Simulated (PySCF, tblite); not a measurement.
**C₄H₁₀BBrN₂: geometry, infrared bands and NMR shifts**

Aim: predict the infrared bands and NMR shifts of C₄H₁₀BBrN₂ (`C[C@H]1CCN1B(N)Br`).

Computed with tblite 0.8.0 and PySCF 2.14.0, with density-fitted response routines of our own, on a single molecule in the gas phase. Atoms are numbered from 0 throughout.

## Step 1: The molecule as given

18 atoms, charge 0, multiplicity 1; geometry from: force field or distance geometry start.

Bonds of the start (Å): C0–C1 1.47, C1–C2 1.52, C2–C3 1.50, C3–N4 1.45, N4–B5 1.51, B5–N6 1.54, B5–Br7 2.01, N4–C1 1.43, C0–H8 1.12, C0–H9 1.10, C0–H10 1.10, C1–H11 1.13, C2–H12 1.11, C2–H13 1.09, C3–H14 1.12, C3–H15 1.09, N6–H16 1.06, N6–H17 1.03.

## Step 2: Optimising the geometry with GFN2-xTB

What the job is given:

```
{"job": {"kind": "relax", "xc": "GFN2-xTB", "basis": "xTB"}, "charge": 0, "multiplicity": 1}
C     -1.490300     1.096900    -0.707200
C     -0.974100     0.250700     0.379800
C     -0.964100    -1.255600     0.153800
C      0.197600    -1.185500     1.093200
N      0.438000     0.150800     0.592600
B      1.340600     0.234100    -0.615500
N      2.604600     1.093600    -0.426200
Br     1.669400    -1.296400    -1.877900
H     -2.605000     1.165300    -0.581200
H     -1.297600     0.721700    -1.724000
H     -1.123200     2.124900    -0.584200
H     -1.485400     0.462100     1.362000
H     -1.842100    -1.779600     0.588700
H     -0.757700    -1.542000    -0.882700
H     -0.176100    -1.088900     2.149000
H      1.003200    -1.911400     0.947400
H      3.156200     0.706700     0.390400
H      2.297100     2.059000    -0.269600
```

The run is started by

```sh
$ OMP_NUM_THREADS=1 python probes_run.py task.json out
```

The driver reads the jobs from task.json and runs them one after another.

Standard output:

```text
step      E/eV     max force
  0    -675.20207    3.565
  1    -675.69680    2.146
  2    -675.91637    1.185
  3    -676.05005    1.026
  4    -676.13208    0.691
  5    -676.16789    0.585
  6    -676.20527    0.634
  7    -676.26288    0.794
  8    -676.31266    0.830
  9    -676.35910    0.626
 10    -676.41130    0.547
 11    -676.48246    0.954
 12    -676.58876    1.812
 13    -676.71492    0.913
 14    -676.80499    1.551
 15    -676.84289    3.199
 16    -676.94778    1.773
 17    -677.02670    0.884
 18    -677.08699    0.575
 19    -677.19958    0.727
 20    -677.24554    0.468
 21    -677.30581    0.510
 22    -677.34798    0.967
 23    -677.37720    0.699
 24    -677.41239    0.382
 25    -677.43527    0.320
 26    -677.45038    0.261
 27    -677.46190    0.272
 28    -677.47543    0.305
 29    -677.48964    0.324
 30    -677.50987    0.358
 31    -677.53194    0.345
 32    -677.55431    0.400
 33    -677.57606    0.427
 34    -677.60020    0.498
 35    -677.62618    0.538
 36    -677.65407    0.415
 37    -677.68163    0.450
 38    -677.71790    0.483
 39    -677.74458    0.543
 40    -677.78509    0.498
 41    -677.81857    0.476
 42    -677.84616    0.560
 43    -677.86435    0.404
 44    -677.87438    0.822
 45    -677.89099    0.369
 46    -677.90947    0.456
 47    -677.93133    0.438
 48    -677.94694    0.285
 49    -677.95541    0.470
 50    -677.96425    0.338
 51    -677.97324    0.195
 52    -677.98082    0.210
 53    -677.98778    0.222
 54    -677.99246    0.274
 55    -677.99622    0.170
 56    -678.00146    0.190
 57    -678.00872    0.239
 58    -678.01708    0.349
 59    -678.02500    0.348
 60    -678.03180    0.223
 61    -678.03846    0.186
 62    -678.04567    0.246
 63    -678.05228    0.218
 64    -678.05752    0.245
 65    -678.06156    0.192
 66    -678.06595    0.185
 67    -678.07046    0.133
 68    -678.07469    0.164
 69    -678.07707    0.129
 70    -678.07928    0.144
 71    -678.08184    0.160
 72    -678.08620    0.207
 73    -678.09078    0.200
 74    -678.09429    0.119
 75    -678.09623    0.108
 76    -678.09755    0.077
 77    -678.09855    0.103
 78    -678.09942    0.060
 79    -678.10004    0.048
 80    -678.10044    0.045
 81    -678.10080    0.048
 82    -678.10114    0.034
 83    -678.10140    0.032
 84    -678.10160    0.034
 85    -678.10180    0.034
 86    -678.10198    0.032
 87    -678.10214    0.030
 88    -678.10230    0.030
 89    -678.10247    0.032
 90    -678.10265    0.033
 91    -678.10284    0.043
 92    -678.10305    0.028
 93    -678.10328    0.042
 94    -678.10359    0.053
 95    -678.10396    0.051
 96    -678.10435    0.041
 97    -678.10463    0.041
 98    -678.10482    0.033
 99    -678.10498    0.046
100    -678.10517    0.044
101    -678.10536    0.042
102    -678.10553    0.036
103    -678.10567    0.031
104    -678.10584    0.043
105    -678.10606    0.063
106    -678.10633    0.055
107    -678.10661    0.037
108    -678.10687    0.033
109    -678.10708    0.036
110    -678.10725    0.043
111    -678.10739    0.029
112    -678.10752    0.028
113    -678.10766    0.030
114    -678.10784    0.038
115    -678.10805    0.041
116    -678.10826    0.044
117    -678.10845    0.042
118    -678.10867    0.050
119    -678.10894    0.053
120    -678.10931    0.053
121    -678.10972    0.036
122    -678.11003    0.039
123    -678.11019    0.038
124    -678.11030    0.027
125    -678.11039    0.021
126    -678.11047    0.017
127    -678.11051    0.015
128    -678.11054    0.012
129    -678.11057    0.012
130    -678.11060    0.014
131    -678.11062    0.011
132    -678.11063    0.008
```

Relaxation path: (not every step is listed)

```csv
step,energy from step 0 (eV),largest force (eV/Å)
0,0.0000,3.5655
1,-0.4947,2.1460
2,-0.7143,1.1852
3,-0.8480,1.0262
4,-0.9300,0.6915
5,-0.9658,0.5845
6,-1.0032,0.6337
7,-1.0608,0.7941
8,-1.1106,0.8302
19,-1.9975,0.7274
30,-2.3078,0.3580
41,-2.6165,0.4756
52,-2.7787,0.2099
63,-2.8502,0.2176
74,-2.8922,0.1193
85,-2.8997,0.0342
96,-2.9023,0.0413
107,-2.9045,0.0373
118,-2.9066,0.0501
127,-2.9084,0.0149
128,-2.9085,0.0124
129,-2.9085,0.0116
130,-2.9085,0.0139
131,-2.9085,0.0110
132,-2.9086,0.0076
```

Distances of close pairs at the start and the end, largest changes first:

```csv
bond,before (Å),after (Å),change (Å)
B5–N6,1.540,1.400,-0.140
N4–B5,1.510,1.390,-0.120
B5–Br7,2.011,1.914,-0.097
N6–H16,1.059,1.005,-0.054
C0–C1,1.471,1.522,+0.051
C2–C3,1.496,1.533,+0.038
C0–H8,1.124,1.088,-0.036
C3–H14,1.124,1.094,-0.031
```

The next job starts from the end point, and lists it.

## Step 3: Vibrational analysis with GFN2-xTB

What the job is given:

```
{"job": {"kind": "ir", "xc": "GFN2-xTB", "basis": "xTB"}, "charge": 0, "multiplicity": 1}
C     -1.326716     0.978102    -0.893721
C     -0.793269     0.305873     0.362992
C     -1.409401    -1.067793     0.681693
C     -0.020332    -1.670667     0.440278
N      0.508318    -0.334774     0.198289
B      1.796805     0.122488    -0.053361
N      2.138329     1.472970    -0.198007
Br     3.186758    -1.184636    -0.198663
H     -2.358548     1.284443    -0.737989
H     -1.285502     0.287612    -1.732841
H     -0.735244     1.855985    -1.142394
H     -0.806990     1.016449     1.199437
H     -1.778495    -1.177086     1.697747
H     -2.174982    -1.388184    -0.019833
H      0.433796    -2.169503     1.300971
H      0.057853    -2.332334    -0.427705
H      3.076939     1.781119    -0.380317
H      1.481920     2.226255    -0.108232
```

Standard output:

```text
mode    cm-1     km/mol
  1      65.6      3.09
  2      75.3      0.01
  3     107.5      3.93
  4     158.3      0.37
  5     187.6      0.43
  6     228.8      0.77
  7     277.4      0.35
  8     378.3      0.71
  9     410.2     20.37
 10     433.2     68.53
 11     447.0     76.66
 12     475.1     69.09
 13     505.3     10.84
 14     688.4      1.46
 15     796.2      1.39
 16     811.3      2.38
 17     923.4     28.39
 18     939.4      1.55
 19     946.7     31.53
 20    1038.3      1.54
 21    1063.1     24.80
 22    1103.1      9.43
 23    1119.2     10.02
 24    1154.8      5.25
 25    1167.7     31.92
 26    1175.2      8.50
 27    1226.0     78.40
 28    1237.3     39.05
 29    1249.5      3.12
 30    1283.1     26.05
 31    1319.5     32.58
 32    1400.6      6.09
 33    1464.6     59.06
 34    1482.3    129.60
 35    1487.0    120.49
 36    1489.9      4.14
 37    1495.9      3.49
 38    1533.6    354.10
 39    2883.2     66.10
 40    2922.7     25.89
 41    2953.2     48.59
 42    3027.1     21.01
 43    3032.1     13.32
 44    3035.0     57.65
 45    3037.1     35.23
 46    3041.6     23.87
 47    3521.1     10.65
 48    3560.7      3.68
```

The strongest bands and the atoms that carry them (share of the mass-weighted mode):

```csv
cm⁻¹,km/mol,atoms
433,68.5,H16 78 %
447,76.7,"H17 60 %, N6 11 %"
475,69.1,"B5 30 %, H17 18 %, N4 18 %, N6 12 %"
1226,78.4,"B5 26 %, H11 17 %, N4 13 %, N6 12 %"
1482,129.6,"H8 23 %, N4 15 %, B5 14 %, H10 10 %"
1487,120.5,"H8 27 %, B5 16 %, N4 15 %, H10 14 %"
1534,354.1,"H17 31 %, H16 30 %, N6 17 %, B5 14 %"
2883,66.1,H11 93 %
```

## Step 4: NMR shieldings: PBE0/pcSseg-1

Same as in step 3 but for these lines:

```diff
@@ -1,2 +1,2 @@
-{"job": {"kind": "ir", "xc": "GFN2-xTB", "basis": "xTB"}, "charge": 0, "multiplicity": 1}
+{"job": {"kind": "nmr", "xc": "PBE0", "basis": "pcSseg-1"}, "charge": 0, "multiplicity": 1}
 C     -1.326716     0.978102    -0.893721
```

Method: GIAO PBE0/pcSseg-1 NMR shielding, non-relativistic, gas phase.

Standard output:

```text
coarse grid: 68192 points
cycle   1  E = -2866.0371419883  dE = -1.132e-01  |g| = 8.204e-01  |ddm| = 3.811e+00
cycle   2  E = -2866.0287515797  dE =  8.390e-03  |g| = 6.323e-01  |ddm| = 7.973e-01
cycle   3  E = -2866.0913886252  dE = -6.264e-02  |g| = 1.876e-01  |ddm| = 5.506e-01
cycle   4  E = -2866.0987519375  dE = -7.363e-03  |g| = 3.557e-02  |ddm| = 1.624e-01
cycle   5  E = -2866.0989902747  dE = -2.383e-04  |g| = 1.170e-02  |ddm| = 3.391e-02
cycle   6  E = -2866.0990184244  dE = -2.815e-05  |g| = 2.504e-03  |ddm| = 9.595e-03
cycle   7  E = -2866.0990195675  dE = -1.143e-06  |g| = 9.415e-04  |ddm| = 2.303e-03
final grid: 144824 points
cycle   8  E = -2866.0990231054  dE =  1.458e-07  |g| = 1.375e-03  |ddm| = 2.500e-03
cycle   9  E = -2866.0990225177  dE =  5.877e-07  |g| = 2.160e-03  |ddm| = 2.496e-03
cycle  10  E = -2866.0990235111  dE = -9.934e-07  |g| = 1.370e-04  |ddm| = 1.540e-03
cycle  11  E = -2866.0990235154  dE = -4.263e-09  |g| = 1.032e-05  |ddm| = 1.099e-04
cycle  12  E = -2866.0990235154  dE = -3.047e-11  |g| = 4.974e-06  |ddm| = 1.371e-05
converged SCF energy = -2866.0990235154

GIAO shielding tensors (ppm)
atom      isotropic    diamagn.    paramagn.     s11        s22        s33       span
  0 C      161.753     248.026     -86.273    148.035    154.715    182.509     34.473
  1 C      130.241     243.967    -113.727    109.299    121.336    160.088     50.789
  2 C      161.921     255.108     -93.187    145.225    160.340    180.199     34.974
  3 C      139.308     244.559    -105.251    120.235    124.355    173.334     53.100
  4 N      172.372     325.250    -152.878    124.332    176.669    216.115     91.783
  5 B       76.302     195.577    -119.275     53.128     81.604     94.174     41.045
  6 N      200.040     317.571    -117.531    157.873    202.113    240.133     82.260
  7 Br    2623.146    3125.530    -502.385   2363.850   2647.333   2858.254    494.404
  8 H       30.672      29.567       1.106     26.725     27.611     37.682     10.957
  9 H       30.452      31.008      -0.556     27.608     29.323     34.426      6.818
 10 H       30.149      31.345      -1.195     25.203     29.886     35.360     10.157
 11 H       27.538      31.714      -4.176     24.626     26.434     31.554      6.927
 12 H       29.319      30.832      -1.514     25.752     27.183     35.020      9.269
 13 H       30.106      31.469      -1.363     26.905     28.171     35.241      8.336
 14 H       27.723      29.346      -1.623     23.123     27.704     32.341      9.219
 15 H       27.660      29.717      -2.057     23.440     27.227     32.312      8.872
 16 H       29.057      29.580      -0.523     21.746     27.476     37.948     16.202
 17 H       29.501      33.209      -3.709     22.062     27.718     38.722     16.659
```

Wall time 76 s (1 thread of Arm Neoverse N1, shared host); peak memory 0.9 GiB.

Shifts follow as δ = σ(reference) − σ, with reference shieldings (ppm) from runs at the same level and on the same kind of geometry: ¹H TMS 31.72, ¹³C TMS 186.9, ¹⁵N NH3 267.7, ¹¹B BF3·OEt2 100.1, ⁷⁹Br HBr 2622. The references are single molecules in the gas phase, so shifts against H2O, NH3, PH3, H3PO4 or CFCl3 are not on the usual liquid scales and can be off by tens of ppm. Atoms listed in one row are averaged.

```csv
atoms,environment,σ (ppm),δ (ppm),δ scaled to CDCl3
C1,sp3 CH bonded to N,130.2,56.7,53.4
C3,sp3 CH2 bonded to N,139.3,47.6,44.6
C0,methyl carbon,161.8,25.2,22.7
C2,sp3 CH2 in a ring,161.9,25.0,22.5
H11,hydrogen on an sp3 CH bonded to N,27.54,4.18,4.05
H15,hydrogen on an sp3 CH2 bonded to N,27.66,4.06,3.93
H14,hydrogen on an sp3 CH2 bonded to N,27.72,3.99,3.87
"H16, H17",hydrogen on a nitrogen bonded to B,29.28,2.44,–
H12,hydrogen on an sp3 CH2 in a ring,29.32,2.40,2.37
H13,hydrogen on an sp3 CH2 in a ring,30.11,1.61,1.62
"H8, H9, H10",hydrogen on a methyl carbon,30.42,1.29,1.32
N4,"nitrogen bonded to 2 C, B, in a 4-membered ring",172.4,95.4,–
N6,"nitrogen bonded to B, 2 H",200.0,67.7,–
B5,"boron bonded to Br, 2 N",76.3,23.8,–
Br7,bromine bonded to B,2623,-1,–
```

The scaled column applies a straight-line fit of computed shieldings to shifts measured in CDCl3, with any fitted terms for Cl, Br or S neighbours (root-mean-square error 0.16 ppm for H, 1.9 ppm for C).

Charges from the same density, by scheme (e):

```csv
atoms,Mulliken,IAO,Hirshfeld,ESP fit
C0,-0.19,-0.43,-0.12,-0.50
C1,-0.07,0.01,0.03,0.38
C2,-0.24,-0.28,-0.07,-0.31
C3,0.07,-0.14,-0.02,0.12
N4,-0.62,-0.28,-0.14,-0.15
B5,0.55,0.18,0.14,0.14
N6,-0.47,-0.59,-0.27,-0.81
Br7,-0.34,-0.11,-0.11,-0.17
```

Mayer bond orders: C0–C1 1.03, C1–C2 1.01, C2–C3 1.04, C3–N4 0.94, N4–B5 1.18, B5–N6 1.25, B5–Br7 0.92, N4–C1 0.90.

Ring of atoms C1, C2, C3, N4: NICS(0) -1.3, NICS(1) 0.6, NICS(1)zz 3.8 ppm (means of both faces).

## Step 5: Results

| quantity | value |
| --- | --- |
| strongest single infrared mode (GFN2-xTB) | 1534 cm⁻¹, 354 km/mol |
| zero-point energy (GFN2-xTB) | 92.0 kcal/mol |
| ¹³C shifts against TMS (PBE0/pcSseg-1) | 56.7, 47.6, 25.2, 25.0 ppm |
| ¹H shifts against TMS (PBE0/pcSseg-1, means over atoms taken as alike) | 4.18, 4.06, 3.99, 2.44, 2.40, 1.61, 1.29 ppm |
| ¹⁵N shifts against NH3 (PBE0/pcSseg-1) | 95.4, 67.7 ppm |
| ¹¹B shifts against BF3·OEt2 (PBE0/pcSseg-1) | 23.8 ppm |
| ⁷⁹Br shifts against HBr (PBE0/pcSseg-1) | -1 ppm |

What this shows: Over 132 steps the energy fell by 2.909 eV; of the close pairs, B5–N6 changed most, 1.540 to 1.400 Å. No mode is imaginary among the 48: a minimum at this level. The strongest single mode, at 1534 cm⁻¹, is carried by H17, H16, N6, B5. GFN2-xTB is a fitted tight-binding method: band positions and strengths are rough. Its intensities can rank the bands wrongly. At PBE0/pcSseg-1: The largest span, 494 ppm, is at Br7, where the paramagnetic term is -502 ppm. Spin-orbit coupling is left out, which matters for shieldings and couplings at and beside the heavy atoms.
